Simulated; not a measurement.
# As: one cell under several functionals

Aim: hold the geometry of As and change the functional (LDA, r²SCAN, PBE), with LAPW and PAW, to see how pressure and electronic structure move. Some runs scale the volume too.

Method: DFT, scalar-relativistic, functionals as named in each step.

1 further run of the same task is left out (set aside as unsound or not needed).

## Step 1: The system as given

Symmetry: R-3m, No. 166, trigonal system. The conventional cell has a = 3.755 Å, b = 3.755 Å, c = 11.113 Å, α = 90.00°, β = 90.00°, γ = 120.00°. Around As (site symmetry 3m) lie 3 As at 2.52 Å.

Coordinates:

```
As
1.0
     1.87741    1.08392    3.70434
    -1.87741    1.08392    3.70434
     0.00000   -2.16785    3.70434
As
2
Direct
  0.22443 0.22443 0.22443
  0.77557 0.77557 0.77557
```

Atoms are numbered in the order of the input: As1, As2.

## Step 2: LDA, LAPW

Input file input.yaml:

```yaml
crystal:
  lattice:
    - [1.8774110887, 1.0839237974, 3.7043351684]
    - [-1.8774110887, 1.0839237974, 3.7043351684]
    - [0.0, -2.1678475948, 3.7043351684]
  atoms:
    - { symbol: As, position: [0.22443359, 0.22443359, 0.22443359] }
    - { symbol: As, position: [0.77556641, 0.77556641, 0.77556641] }
kpoints:
  mp_grid: { grid: [12, 12, 12] }
  band_path:
    path:
      - [0.0, 0.0, 0.0]
      - [0.5, 0.5, 0.5]
      - [0.776253106, 0.223746894, 0.5]
      - [0.5, -0.223746894, 0.223746894]
      - [0.5, 0.0, 0.0]
      - [0.0, 0.0, 0.0]
      - [0.361873447, -0.361873447, 0.0]
      - [0.638126553, 0.0, 0.361873447]
      - [0.5, 0.0, 0.5]
    npoints: 5
scf:
  occupations: { method: fermi_dirac, width: 0.05 }
hamiltonian:
  xc: lda
  pseudopotentials: { kind: all_electron, lapw: { basis_error: 0.0005 } }
output:
  forces: true
  stress: true
  eigenvalues: true
```

Command:

```sh
> dft run input.yaml --threads 1 --pin off --max-ram 2048MiB --backend cpu --events-out ev --progress --plain --runs-dir out
```

The program printed (excerpt; [...] marks lines left out):

```text
LAPW: plane waves up to 9.041 Å⁻¹, error target 5.0e-4 eV per atom; small_component_spin mean_spin; As in spheres of 1.260 Å, 23 of its electrons in bands, Dirac shells []
[...]
Pseudopotentials: kind: all_electron
Pseudopotential: As, LAPW, valence charge 23, Koelling and Harmon's equation, gaussian nucleus
Functional definition: SPW92
[...]
Crystal: 2 atoms, lattice volume = 45.229 Å³
Basis set: ecut = 311.4608732693917 eV, 593 PW (Γ), FFT grids on a1−a3, a2−a3, a3, exchange–correlation at level 2
Bands: 28, of which v1, the nominal top of the filled ones, is band 23 counted from 1 (22 counted from 0)
Symmetry: 12 space group operations
Space group: R-3m (ITA 166), of the structure as read, at distance tolerance 3.6e-5 Å
k-points: 189 of 1728
[...]
SCF iter   1: F=—  HF=-122883.136607 eV  |F-HF|=—  |Δ(HF+E_count)|=         —  Δρ=1.94e-2  dr2=1.34e-1  ethr=2.89e-4  ⟨swp⟩=2.9  Hψ=34138  notcnv=0
[...]
the basis was enlarged: its passes take 230.9 KiB over the memory plan, 1 of 1 planned eigensolver slots
[...]
SCF iter   9: F=-122883.093073 eV  HF=-122883.093073 eV  |F-HF|=1.37e-8  |Δ(HF+E_count)|=   1.57e-7  Δρ=8.43e-6  dr2=6.04e-8  ethr=5.23e-10  ⟨swp⟩=2.0  Hψ=15261  notcnv=0
[...]
NSCF: frozen V_eff on 41 k-points
SCF converged after 9 iterations
Free energy (F): -122883.093073 eV
[...]
E sigma→0 (E₀):  -122883.092066 eV
Entropy (-TS):   -0.002014 eV (-1.007 meV/atom)
Fermi energy:    10.423240 eV
[...]
--- Forces (eV/Å), atoms counted from 1 ---
  atom   1  As     0.00000000    -0.00000000     0.05090220
  atom   2  As     0.00000000     0.00000000    -0.05090220
[...]
--- Stress (GPa, compression-positive) ---
       -2.672779      -0.000000      -0.000000
       -0.000000      -2.672779      -0.000000
       -0.000000      -0.000000      -3.472292
  P = ⅓ Tr σ = -2.9393 GPa (-29.393 kbar)
--- Band table (eV; the first three rows and the last of 189) ---
[...]
```

Wall time 54 s (1 thread of Arm Neoverse V2, shared host).

This run gives: pressure -2.94 GPa; no gap; largest force 0.051 eV/Å.

## Step 3: LDA, PAW

input.yaml, as its differences from that of step 2:

```diff
@@ -26,3 +26,3 @@
   xc: lda
-  pseudopotentials: { kind: all_electron, lapw: { basis_error: 0.0005 } }
+  pseudopotentials: { kind: paw }
 output:
@@ -31 +31,2 @@
   eigenvalues: true
+  efg: { contact_densities: true }
```

Command:

```sh
> dft run input.yaml --threads 1 --pin off --max-ram 2048MiB --backend cpu --events-out ev --progress --plain --runs-dir out
```

The program printed (excerpt; [...] marks lines left out):

```text
[...]
Pseudopotentials: kind: paw
Pseudopotential: As, paw, valence charge 15, recommended cutoff 420 eV (normal)
[... 1 set-up line as earlier in the session ...]
[...]
Crystal: 2 atoms, lattice volume = 45.229 Å³
Basis set: ecut = 420 eV, 895 PW (Γ)
Bands: 19, of which v1, the nominal top of the filled ones, is band 15 counted from 1 (14 counted from 0)
[... 2 set-up lines as earlier in the session ...]
k-points: 189 of 1728
[...]
SCF iter   1: F=—  HF=-9547.280187 eV  |F-HF|=—  |Δ(HF+E_count)|=         —  Δρ=4.85e-3  dr2=4.87e-3  ethr=1.77e-3  ⟨swp⟩=5.9  Hψ=16911  notcnv=0
[...]
SCF iter   7: F=-9547.277824 eV  HF=-9547.277824 eV  |F-HF|=1.86e-8  |Δ(HF+E_count)|=   6.82e-8  Δρ=5.05e-6  dr2=2.05e-8  ethr=3.33e-10  ⟨swp⟩=4.1  Hψ=12915  notcnv=0
[...]
NSCF: frozen V_eff on 41 k-points
SCF converged after 7 iterations
[...]
  atom   1  As     0.00000000    -0.00000000     0.05139415
  atom   2  As     0.00000000     0.00000000    -0.05139415
[...]
--- Stress (GPa, compression-positive) ---
       -2.686414      -0.000000      -0.000000
       -0.000000      -2.686414      -0.000000
       -0.000000      -0.000000      -3.489005
  P = ⅓ Tr σ = -2.9539 GPa (-29.539 kbar)
--- PAW observables at the nuclei: V_zz in 10²¹ V/m², potentials from the cell's mean, atoms counted from 1 ---
  atom   1  As V_zz =    -5.433499   η = 0.0000   by run symmetry: allowed
            electrostatic potential = -4514.629551 V   contact ρ = 234378.494393 e/Å³
  atom   2  As V_zz =    -5.433499   η = 0.0000   by run symmetry: allowed
            electrostatic potential = -4514.629551 V   contact ρ = 234378.494393 e/Å³
--- Band table (eV; the first three rows and the last of 189) ---
  k-point 0: bands = ["-26.6564", "-26.6564", "-26.6135", "-26.6135", "-26.5810", "-26.5474", "-26.5474", "-26.5337", "-26.5046", "-26.5046", "-5.1082", "3.3939", "7.0682", "7.8938", "7.8938", "11.1250", "12.4337", "12.4337", "16.9540"]
[...]
```

It took 10 s on 1 thread of Arm Neoverse V2, shared host.

Result: pressure -2.95 GPa; no gap; largest force 0.051 eV/Å; Vzz As1 -5.43 (η = 0.00) (10²¹ V/m²).

## Step 4: LDA, LAPW, volume × 1.04

Input file input.yaml:

```yaml
crystal:
  lattice:
    - [1.9021166993, 1.0981875884, 3.7530820108]
    - [-1.9021166993, 1.0981875884, 3.7530820108]
    - [0.0, -2.1963751768, 3.7530820108]
  atoms:
    - { symbol: As, position: [0.22443359, 0.22443359, 0.22443359] }
    - { symbol: As, position: [0.77556641, 0.77556641, 0.77556641] }
kpoints:
  mp_grid: { grid: [12, 12, 12] }
scf:
  occupations: { method: fermi_dirac, width: 0.05 }
hamiltonian:
  xc: lda
  pseudopotentials: { kind: all_electron, lapw: { basis_error: 0.0005 } }
output:
  forces: true
  stress: true
  eigenvalues: true
```

Command:

```sh
> dft run input.yaml --threads 1 --pin off --max-ram 2048MiB --backend cpu --events-out ev --progress --plain --runs-dir out
```

The program printed (excerpt; [...] marks lines left out):

```text
LAPW: plane waves up to 8.887 Å⁻¹, error target 5.0e-4 eV per atom; small_component_spin mean_spin; As in spheres of 1.276 Å, 23 of its electrons in bands, Dirac shells []
[...]
[... 3 set-up lines as earlier in the session ...]
[...]
Crystal: 2 atoms, lattice volume = 47.038 Å³
Basis set: ecut = 300.94002221895744 eV, 569 PW (Γ), FFT grids on a1−a3, a2−a3, a3, exchange–correlation at level 2
Bands: 28, of which v1, the nominal top of the filled ones, is band 23 counted from 1 (22 counted from 0)
[... 2 set-up lines as earlier in the session ...]
k-points: 189 of 1728
[...]
SCF iter   1: F=—  HF=-122883.086522 eV  |F-HF|=—  |Δ(HF+E_count)|=         —  Δρ=1.83e-2  dr2=1.22e-1  ethr=2.65e-4  ⟨swp⟩=3.0  Hψ=34295  notcnv=0
[...]
the basis was enlarged: its passes take 230.9 KiB over the memory plan, 1 of 1 planned eigensolver slots
[...]
SCF iter   9: F=-122883.046191 eV  HF=-122883.046191 eV  |F-HF|=1.76e-8  |Δ(HF+E_count)|=   2.15e-7  Δρ=8.61e-6  dr2=6.42e-8  ethr=5.48e-10  ⟨swp⟩=2.0  Hψ=15591  notcnv=0
[...]
SCF converged after 9 iterations
Free energy (F): -122883.046191 eV
[...]
E sigma→0 (E₀):  -122883.045214 eV
Entropy (-TS):   -0.001953 eV (-0.977 meV/atom)
Fermi energy:    9.765641 eV
[...]
--- Forces (eV/Å), atoms counted from 1 ---
  atom   1  As     0.00000000    -0.00000000    -0.21234065
  atom   2  As    -0.00000000     0.00000000     0.21234065
[...]
--- Stress (GPa, compression-positive) ---
       -5.307170      -0.000000      -0.000000
       -0.000000      -5.307170      -0.000000
       -0.000000      -0.000000      -5.215460
  P = ⅓ Tr σ = -5.2766 GPa (-52.766 kbar)
--- Band table (eV; the first three rows and the last of 189) ---
[...]
```

Wall time 51 s (1 thread of Arm Neoverse V2, shared host).

This run gives: pressure -5.28 GPa; no gap; largest force 0.212 eV/Å.

## Step 5: LDA, PAW, volume × 1.04

input.yaml, as its differences from that of step 4:

```diff
@@ -14,3 +14,3 @@
   xc: lda
-  pseudopotentials: { kind: all_electron, lapw: { basis_error: 0.0005 } }
+  pseudopotentials: { kind: paw }
 output:
@@ -19 +19,2 @@
   eigenvalues: true
+  efg: { contact_densities: true }
```

Command:

```sh
> dft run input.yaml --threads 1 --pin off --max-ram 2048MiB --backend cpu --events-out ev --progress --plain --runs-dir out
```

The program printed (excerpt; [...] marks lines left out):

```text
[...]
[... 3 set-up lines as earlier in the session ...]
[...]
Crystal: 2 atoms, lattice volume = 47.038 Å³
Basis set: ecut = 420 eV, 931 PW (Γ)
Bands: 19, of which v1, the nominal top of the filled ones, is band 15 counted from 1 (14 counted from 0)
[... 2 set-up lines as earlier in the session ...]
k-points: 189 of 1728
[...]
SCF iter   1: F=—  HF=-9547.232994 eV  |F-HF|=—  |Δ(HF+E_count)|=         —  Δρ=4.69e-3  dr2=4.75e-3  ethr=1.77e-3  ⟨swp⟩=5.8  Hψ=16824  notcnv=0
[...]
SCF iter   7: F=-9547.230808 eV  HF=-9547.230808 eV  |F-HF|=1.19e-8  |Δ(HF+E_count)|=   5.64e-8  Δρ=4.63e-6  dr2=2.43e-8  ethr=3.33e-10  ⟨swp⟩=5.0  Hψ=14022  notcnv=0
[...]
SCF converged after 7 iterations
Free energy (F): -9547.230808 eV
[...]
  atom   1  As     0.00000000    -0.00000000    -0.21185703
  atom   2  As    -0.00000000     0.00000000     0.21185703
[...]
--- Stress (GPa, compression-positive) ---
       -5.319061      -0.000000      -0.000000
       -0.000000      -5.319061      -0.000000
       -0.000000      -0.000000      -5.230118
  P = ⅓ Tr σ = -5.2894 GPa (-52.894 kbar)
--- PAW observables at the nuclei: V_zz in 10²¹ V/m², potentials from the cell's mean, atoms counted from 1 ---
  atom   1  As V_zz =    -5.336092   η = 0.0000   by run symmetry: allowed
            electrostatic potential = -4514.031930 V   contact ρ = 234379.410119 e/Å³
  atom   2  As V_zz =    -5.336092   η = 0.0000   by run symmetry: allowed
            electrostatic potential = -4514.031930 V   contact ρ = 234379.410119 e/Å³
--- Band table (eV; the first three rows and the last of 189) ---
  k-point 0: bands = ["-27.1987", "-27.1987", "-27.1612", "-27.1612", "-27.1304", "-27.1030", "-27.1030", "-27.0891", "-27.0641", "-27.0641", "-5.3744", "2.6349", "6.6048", "7.3672", "7.3672", "10.5135", "11.7669", "11.7669", "16.3542"]
[...]
```

Wall time 8.3 s (1 thread of Arm Neoverse V2, shared host).

Result: pressure -5.29 GPa; no gap; largest force 0.212 eV/Å; Vzz As1 -5.34 (η = 0.00) (10²¹ V/m²).

## Step 6: r²SCAN, LAPW

Input file input.yaml:

```yaml
crystal:
  lattice:
    - [1.8774110887, 1.0839237974, 3.7043351684]
    - [-1.8774110887, 1.0839237974, 3.7043351684]
    - [0.0, -2.1678475948, 3.7043351684]
  atoms:
    - { symbol: As, position: [0.22443359, 0.22443359, 0.22443359] }
    - { symbol: As, position: [0.77556641, 0.77556641, 0.77556641] }
kpoints:
  mp_grid: { grid: [12, 12, 12] }
  band_path:
    path:
      - [0.0, 0.0, 0.0]
      - [0.5, 0.5, 0.5]
      - [0.776253106, 0.223746894, 0.5]
      - [0.5, -0.223746894, 0.223746894]
      - [0.5, 0.0, 0.0]
      - [0.0, 0.0, 0.0]
      - [0.361873447, -0.361873447, 0.0]
      - [0.638126553, 0.0, 0.361873447]
      - [0.5, 0.0, 0.5]
    npoints: 5
scf:
  occupations: { method: fermi_dirac, width: 0.05 }
hamiltonian:
  xc: r2scan
  pseudopotentials: { kind: all_electron, lapw: { basis_error: 0.0005 } }
output:
  forces: true
  stress: true
  eigenvalues: true
```

Command:

```sh
> dft run input.yaml --threads 1 --pin off --max-ram 2048MiB --backend cpu --events-out ev --progress --plain --runs-dir out
```

The program printed (excerpt; [...] marks lines left out):

```text
LAPW: plane waves up to 9.033 Å⁻¹, error target 5.0e-4 eV per atom; small_component_spin mean_spin; As in spheres of 1.260 Å, 23 of its electrons in bands, Dirac shells []
[...]
[... 2 set-up lines as earlier in the session ...]
Functional definition: r2SCAN
[...]
Crystal: 2 atoms, lattice volume = 45.229 Å³
Basis set: ecut = 310.87372244908863 eV, 593 PW (Γ), FFT grids on a1−a3, a2−a3, a3, exchange–correlation at level 3
Bands: 28, of which v1, the nominal top of the filled ones, is band 23 counted from 1 (22 counted from 0)
[... 2 set-up lines as earlier in the session ...]
k-points: 189 of 1728
[...]
SCF iter   1: F=—  HF=-123069.008083 eV  |F-HF|=—  |Δ(HF+E_count)|=         —  Δρ=2.03e-2  dr2=1.56e-1  dr2_τ=4.23e-2  ethr=3.38e-4  ⟨swp⟩=2.8  Hψ=33327  notcnv=0
[...]
the basis was enlarged: its passes take 865.2 KiB over the memory plan, 1 of 1 planned eigensolver slots
[...]
SCF iter   8: F=-123069.066014 eV  HF=-123069.066014 eV  |F-HF|=1.09e-7  |Δ(HF+E_count)|=   1.40e-6  Δρ=1.72e-5  dr2=9.92e-8  dr2_τ=1.48e-8  ethr=4.86e-9  ⟨swp⟩=3.0  Hψ=15831  notcnv=0
[...]
NSCF: frozen V_eff on 41 k-points
SCF converged after 8 iterations
Free energy (F): -123069.066014 eV
[...]
E sigma→0 (E₀):  -123069.065359 eV
Entropy (-TS):   -0.001310 eV (-0.655 meV/atom)
Fermi energy:    10.737584 eV
[...]
--- Forces (eV/Å), atoms counted from 1 ---
  atom   1  As     0.00000000    -0.00000000    -0.05604827
  atom   2  As     0.00000000     0.00000000     0.05604827
[...]
--- Stress (GPa, compression-positive) ---
       -0.045027      -0.000000      -0.000000
       -0.000000      -0.045027       0.000000
       -0.000000      -0.000000       0.266224
  P = ⅓ Tr σ = 0.0587 GPa (0.587 kbar)
--- Band table (eV; the first three rows and the last of 189) ---
[...]
```

It took 57 s on 1 thread of Arm Neoverse V2, shared host.

Read from it: pressure 0.06 GPa; no gap; largest force 0.056 eV/Å.

(Part 1 of 2 ends here.)
